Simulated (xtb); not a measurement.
# GFN2-xTB run of C2H2BrCl2 (SMILES ClC(Cl)[CH]Br)

Aim: the vertical doublet–quartet gap of C2H2BrCl2 at GFN2-xTB, from 2 runs. 

The results are computed with xtb 6.7.1.

10 further runs of the same task are left out: 10 set aside as unsound or not needed.

## 1. Starting point

C2H2BrCl2 has 7 atoms, charge 0, and is taken as a doublet. As SMILES, `ClC(Cl)[CH]Br`. Geometry: relaxed at GFN2-xTB. This is one conformer, not always the lowest.

Bond lengths: Cl1–C2 1.775 Å, C2–Cl3 1.859 Å, C2–C4 1.441 Å, C4–Br5 1.844 Å, C2–H6 1.090 Å, C4–H7 1.076 Å. Angles: Cl1–C2–Cl3 106.9°, Cl1–C2–C4 110.9°, Cl3–C2–C4 110.2°, C2–C4–Br5 120.2°, Cl1–C2–H6 109.2°, Cl3–C2–H6 104.7°, C4–C2–H6 114.5°, C2–C4–H7 121.7°, Br5–C4–H7 116.6°.

## 2. Energy and gradient at GFN2-xTB

Input file mol.coord:

```
$coord
     -1.474817856703     -3.526304537597      1.126862585376  cl
     -0.139008253727     -0.451946899965      1.013667990511  c
      3.194922164382     -0.748936257712      2.080172723466  cl
     -0.233041025689      0.556165295739     -1.514256440924  c
     -0.665410363003      3.975775896339     -2.022044747872  br
     -1.040180848039      0.731172832140      2.439145098099  h
      0.357536182779     -0.535945226205     -3.123547208655  h
$end
```

Launch:

```sh
$ xtb --json --grad -u 1 -- mol.coord | tee mol.out
```

The program printed, cut to the lines that bear on the results:

```text
* xtb version 6.7.1
[...]
          :  # basis functions                  40          :
[...]
          :  # electrons                        31          :
[...]
          :  Hamiltonian                  GFN2-xTB          :
[...]
          :  net charge                          0          :
          :  unpaired electrons                  1          :
[...]
   *** convergence criteria satisfied after 15 iterations ***
[...]
         ::                     SUMMARY                     ::
         :::::::::::::::::::::::::::::::::::::::::::::::::::::
         :: total energy             -18.408319434831 Eh    ::
         :: gradient norm              0.000970102636 Eh/a0 ::
         :: HOMO-LUMO gap              3.747132675099 eV    ::
         ::.................................................::
         :: SCC energy               -18.484007097591 Eh    ::
         :: -> isotropic ES            0.009976192059 Eh    ::
         :: -> anisotropic ES         -0.000678638937 Eh    ::
         :: -> anisotropic XC          0.001726835635 Eh    ::
         :: -> dispersion             -0.006202152063 Eh    ::
         :: repulsion energy           0.075687662760 Eh    ::
         :: add. restraining           0.000000000000 Eh    ::
         :: total charge               0.000000000000 e     ::
         :::::::::::::::::::::::::::::::::::::::::::::::::::::
[...]
        16        1.0000           -0.3789060             -10.3106 (HOMO)
        17                         -0.2412014              -6.5634 (LUMO)
[...]
     #   Z          covCN         q      C6AA      α(0)
     1  17 cl       1.073    -0.130   103.219    15.543
     2   6 c        3.744     0.134    18.472     6.131
     3  17 cl       1.038    -0.161   104.203    15.617
     4   6 c        2.912    -0.005    28.140     8.698
     5  35 br       0.994    -0.034   185.915    21.985
     6   1 h        0.925     0.101     1.774     2.083
     7   1 h        0.927     0.094     1.845     2.124
[...]
     #   Z sym  total        # sym  WBO       # sym  WBO       # sym  WBO
 ---------------------------------------------------------------------------
     1  17 cl   1.077 --     2 c    0.955
     2   6 c    3.931 --     4 c    1.150     6 h    0.962     1 cl   0.955
                             3 cl   0.846
     3  17 cl   1.037 --     2 c    0.846
     4   6 c    3.516 --     5 br   1.276     2 c    1.150     7 h    0.961
     5  35 br   1.385 --     4 c    1.276
     6   1 h    0.990 --     2 c    0.962
     7   1 h    0.991 --     4 c    0.961
 ---------------------------------------------------------------------------
[...]
molecular dipole:
                 x           y           z       tot (Debye)
 q only:       -0.389       0.402      -0.313
   full:       -0.101      -0.203      -0.071       0.603
molecular quadrupole (traceless):
[...]
          | TOTAL ENERGY              -18.408319434831 Eh   |
          | GRADIENT NORM               0.000970102636 Eh/α |
          | HOMO-LUMO GAP               3.747132675099 eV   |
           -------------------------------------------------
[...]
```

Standard error:

```text
normal termination of xtb
```

Run time: 0.034 s. Hardware: 1 thread of Intel Xeon Platinum 8488C (Sapphire Rapids), shared host.

## 3. The quartet, same level

Input file detailed.inp:

```
$chrg 0
$spin 3
$end
```

Input file struc.xyz:

```xyz
7
start
Cl    -0.780440    -1.866040     0.596310
C     -0.073560    -0.239160     0.536410
Cl     1.690680    -0.396320     1.100780
C     -0.123320     0.294310    -0.801310
Br    -0.352120     2.103890    -1.070020
H     -0.550440     0.386920     1.290740
H      0.189200    -0.283610    -1.652910
```

Launch:

```sh
$ xtb struc.xyz --input detailed.inp --grad -P 1 > xtb.out
```

The program printed, cut to the lines that bear on the results:

```text
* xtb version 6.7.1
[...]
          :  # basis functions                  40          :
[...]
          :  # electrons                        31          :
[...]
          :  Hamiltonian                  GFN2-xTB          :
[...]
          :  net charge                          0          :
          :  unpaired electrons                  3          :
[...]
   *** convergence criteria satisfied after 27 iterations ***
[...]
         ::                     SUMMARY                     ::
         :::::::::::::::::::::::::::::::::::::::::::::::::::::
         :: total energy             -18.203396039364 Eh    ::
         :: gradient norm              0.121168866523 Eh/a0 ::
         :: HOMO-LUMO gap              0.795755855856 eV    ::
         ::.................................................::
         :: SCC energy               -18.279083702126 Eh    ::
         :: -> isotropic ES            0.004307755429 Eh    ::
         :: -> anisotropic ES          0.000474208346 Eh    ::
         :: -> anisotropic XC         -0.005681299402 Eh    ::
         :: -> dispersion             -0.006255451630 Eh    ::
         :: repulsion energy           0.075687662762 Eh    ::
         :: add. restraining           0.000000000000 Eh    ::
         :: total charge               0.000000000000 e     ::
         :::::::::::::::::::::::::::::::::::::::::::::::::::::
[...]
        17        1.0000           -0.2419670              -6.5843 (HOMO)
        18        0.0000           -0.2127235              -5.7885 (LUMO)
[...]
     #   Z          covCN         q      C6AA      α(0)
     1  17 Cl       1.073    -0.076   101.534    15.416
     2   6 C        3.744     0.071    19.459     6.293
     3  17 Cl       1.038    -0.088   101.905    15.444
     4   6 C        2.912    -0.037    28.924     8.819
     5  35 Br       0.994    -0.047   186.274    22.006
     6   1 H        0.925     0.097     1.814     2.106
     7   1 H        0.927     0.080     1.982     2.202
[...]
molecular dipole:
                 x           y           z       tot (Debye)
 q only:       -0.211       0.121      -0.057
   full:       -0.046      -0.396       0.085       1.036
molecular quadrupole (traceless):
[...]
          | TOTAL ENERGY              -18.203396039364 Eh   |
          | GRADIENT NORM               0.121168866523 Eh/α |
          | HOMO-LUMO GAP               0.795755855856 eV   |
           -------------------------------------------------
[...]
```

Standard error:

```text
normal termination of xtb
```

It took 0.033 s on 1 thread of Intel Xeon Platinum 8488C (Sapphire Rapids), shared host.

## 4. What came out

At GFN2-xTB:

| quantity | value |
| --- | --- |
| doublet: total energy | -18.40832 Eh |
| doublet: dipole moment | 0.60 D |
| doublet: HOMO energy (partly filled) | -10.31 eV |
| doublet: LUMO energy | -6.56 eV |
| doublet: dispersion energy | -16.28 kJ/mol |
| doublet: largest force on an atom | 0.032 eV/Å |
| doublet: mean polarisability (D4 model) | 72.2 bohr³ |
| quartet: total energy | -18.20340 Eh |
| quartet: dipole moment | 1.04 D |
| quartet: HOMO energy (partly filled) | -6.58 eV |
| quartet: LUMO energy | -5.79 eV |
| quartet: dispersion energy | -16.42 kJ/mol |
| quartet: largest force on an atom | 3.446 eV/Å |
| quartet: mean polarisability (D4 model) | 72.3 bohr³ |
| vertical energy of the quartet above the doublet | 5.576 eV |

**Reading.** The method runs without spin polarisation, so open shells lack the exchange term that lowers high spin: such gaps come out too high and can have the wrong sign. At this shape the quartet lies 5.58 eV (538 kJ/mol) above the doublet. Mulliken charges (doublet) run from -0.16 on Cl3 to +0.13 on C2. Mulliken charges (quartet) run from -0.09 on Cl3 to +0.10 on H6.
